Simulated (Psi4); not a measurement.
# Cu2 (SMILES [Cu][Cu]): M06-L/def2-SVPD

What is the energy change on altering one bond length of Cu2 at M06-L/def2-SVPD? 

The results are computed with Psi4 1.11.

15 further runs of the same task are left out: 15 that didn't finish.

### 1 Starting point

The species is Cu2 (2 atoms), meant as a singlet with charge 0. SMILES: `[Cu][Cu]`. The bond length is the measured one.

Bond lengths: Cu1–Cu2 2.220 Å.

### 2 Energy and gradient at M06-L/def2-SVPD

job.dat reads:

```
memory 1.6 GB

molecule system {
  0 1
  Cu     0.000000     0.000000     0.000000
  Cu     0.000000     0.000000     2.219700
  symmetry c1
  no_reorient
  no_com
}

set globals {
  puream               true
  e_convergence        1e-09
  d_convergence        1e-08
  scf_type             pk
  dft_radial_points    99
  dft_spherical_points 590
}

e, wfn = gradient("m06-l/def2-SVPD", return_wfn=True)
oeprop(wfn, "LOWDIN_CHARGES", "WIBERG_LOWDIN_INDICES", "MULLIKEN_CHARGES")
```

Launch:

```bash
psi4 -n 1 job.dat job.out
```

job.out:

```text
[...]
  Running in c1 symmetry.
[...]
  Nuclear repulsion =  200.494676836270656
[...]
  Multiplicity = 1
[...]
  Nalpha       = 29
  Nbeta        = 29
[...]
    Number of basis functions: 68
[...]
   @RKS iter   1: -3276.26041297089932   -6.32548e-01   4.21227e-02 ADIIS/DIIS
[...]
   @RKS iter  13: -3280.41916314660602   -1.36424e-12   1.39667e-09 DIIS
[...]
  @RKS Final Energy: -3280.41916314660602
   => Energetics <=
    Nuclear Repulsion Energy =            200.4946768362706564
    One-Electron Energy =               -4977.2497481463933582
    Two-Electron Energy =                1630.6708195975197668
    DFT Exchange-Correlation Energy =    -134.3349114340029189
    Empirical Dispersion Energy =           0.0000000000000000
    VV10 Nonlocal Energy =                  0.0000000000000000
    Total Energy =                      -3280.4191631466060244
[...]
 Multipole Moments:
 ------------------------------------------------------------------------------------
     Multipole            Electronic (a.u.)      Nuclear  (a.u.)        Total (a.u.)
 ------------------------------------------------------------------------------------
 L = 1.  Multiply by 2.5417464519 to convert [e a0] to [Debye]
 Dipole X            :          0.0000000            0.0000000            0.0000000
 Dipole Y            :          0.0000000            0.0000000            0.0000000
 Dipole Z            :       -121.6441273          121.6441273            0.0000000
 Magnitude           :                                                    0.0000000
[...]
  -Total Gradient:
     Atom            X                  Y                   Z
    ------   -----------------  -----------------  -----------------
       1        0.000000000000    -0.000000000001    -0.005046418553
       2        0.000000000000    -0.000000000000     0.005046418680
[...]
  Mulliken Charges: (a.u.)
   Center  Symbol    Alpha    Beta     Spin     Total
       1    CU    14.50000 14.50000  0.00000 -0.00000
       2    CU    14.50000 14.50000  0.00000  0.00000
   Total alpha = 29.00000, Total beta = 29.00000, Total charge =  0.00000
  Lowdin Charges: (a.u.)
   Center  Symbol    Alpha    Beta     Spin     Total
       1    CU    14.50000 14.50000  0.00000 -0.00000
       2    CU    14.50000 14.50000  0.00000  0.00000
  Total alpha = 29.00000, Total beta = 29.00000, Total charge = -0.00000
[...]
```

Wall time 8.1 s (1 thread of Intel Xeon Platinum 8488C (Sapphire Rapids), shared host); peak memory 0.65 GiB.

### 3 The distorted shape

cu2.xyz reads:

```xyz
2
Cu2
Cu     0.000000     0.000000    -1.775800
Cu     0.000000     0.000000     2.219700
```

run.py reads:

```python
import psi4

psi4.set_memory(1600000000)
psi4.set_num_threads(1)
psi4.core.set_output_file('output.dat', False)

with open('cu2.xyz') as f:
    atoms = ''.join(f.readlines()[2:])
m = psi4.geometry('0 1\n' + atoms + 'symmetry c1\nno_reorient\nno_com')

psi4.set_options({
    'basis': 'def2-SVPD',
    'puream': True,
    'e_convergence': 1e-09,
    'd_convergence': 1e-08,
    'scf_type': 'pk',
    'dft_radial_points': 99,
    'dft_spherical_points': 590,
})

e, wfn = psi4.gradient("m06-l", return_wfn=True)
print('gradient / Eh bohr^-1')
print(e.np.round(6))
print(f'energy = {wfn.energy():.10f} Eh')
```

Launch:

```bash
python run.py
```

output.dat:

```text
[...]
  Running in c1 symmetry.
[...]
  Nuclear repulsion =  111.384816461887127
[...]
  Multiplicity = 1
[...]
  Nalpha       = 29
  Nbeta        = 29
[...]
    Number of basis functions: 68
[...]
   @RKS iter   1: -3276.28860267781010   -1.41333e+00   4.07034e-02 DIIS/ADIIS
[...]
   @RKS iter  15: -3280.32527976317351   -5.45697e-12   3.70447e-10 DIIS
[...]
    Orbital Energies [Eh]
    ---------------------
    Doubly Occupied:
       1A   -322.358822     2A   -322.358814     3A    -38.649883
       4A    -38.649877     5A    -33.779952     6A    -33.779943
       7A    -33.779940     8A    -33.779940     9A    -33.779937
      10A    -33.779937    11A     -4.209397    12A     -4.209396
      13A     -2.665436    14A     -2.665431    15A     -2.663538
      16A     -2.663538    17A     -2.663538    18A     -2.663538
      19A     -0.145841    20A     -0.139635    21A     -0.138031
      22A     -0.138031    23A     -0.137823    24A     -0.137823
      25A     -0.136820    26A     -0.135976    27A     -0.135975
      28A     -0.135965    29A     -0.135964
[...]
  @RKS Final Energy: -3280.32527976317351
   => Energetics <=
    Nuclear Repulsion Energy =            111.3848164618871266
    One-Electron Energy =               -4799.9966489544885917
    Two-Electron Energy =                1542.6205693298354618
    DFT Exchange-Correlation Energy =    -134.3340166004076650
    Empirical Dispersion Energy =           0.0000000000000000
    VV10 Nonlocal Energy =                  0.0000000000000000
    Total Energy =                      -3280.3252797631735120
[...]
 Multipole Moments:
 ------------------------------------------------------------------------------------
     Multipole            Electronic (a.u.)      Nuclear  (a.u.)        Total (a.u.)
 ------------------------------------------------------------------------------------
 L = 1.  Multiply by 2.5417464519 to convert [e a0] to [Debye]
 Dipole X            :         -0.0000000            0.0000000           -0.0000000
 Dipole Y            :          0.0000000            0.0000000            0.0000000
 Dipole Z            :        -24.3266334           24.3266334           -0.0000000
 Magnitude           :                                                    0.0000000
[...]
  -Total Gradient:
     Atom            X                  Y                   Z
    ------   -----------------  -----------------  -----------------
       1       -0.000000000000     0.000000000001    -0.017884542617
       2       -0.000000000000    -0.000000000001     0.017884542580
[...]
```

Standard output:

```text
gradient / Eh bohr^-1
[[-0.        0.       -0.017885]
 [-0.       -0.        0.017885]]
energy = -3280.3252797632 Eh
```

Wall time 6.9 s (1 thread of Intel Xeon Platinum 8488C (Sapphire Rapids), shared host); peak memory 0.59 GiB.

### 4 Summary of results

Level: M06-L/def2-SVPD.

| quantity | value |
| --- | --- |
| first shape: total energy | -3280.41916 Eh |
| first shape: dipole moment | 0.00 D |
| first shape: HOMO energy | -3.82 eV |
| first shape: LUMO energy | -1.81 eV |
| first shape: HOMO–LUMO gap | 2.02 eV |
| first shape: largest force on an atom | 0.259 eV/Å |
| distorted shape: total energy | -3280.32528 Eh |
| distorted shape: dipole moment | 0.00 D |
| distorted shape: HOMO energy | -3.70 eV |
| distorted shape: LUMO energy | -2.96 eV |
| distorted shape: HOMO–LUMO gap | 0.74 eV |
| distorted shape: largest force on an atom | 0.920 eV/Å |
| energy change with the Cu1–Cu2 bond stretched from 2.220 to 3.995 Å | 2.555 eV |

**Reading.** One bond (distorted shape) is far stretched, which a spin-restricted single reference describes badly; a broken-symmetry solution may lie lower. With the Cu1–Cu2 bond stretched from 2.220 to 3.995 Å the energy rises by 2.55 eV (59 kcal/mol). The first shape isn't relaxed at this level, so the change isn't measured from a minimum. A restricted reference can't describe the breaking bond well at this length. The largest force (first shape) is 0.26 eV/Å: the shape isn't a stationary point for this species at this level.
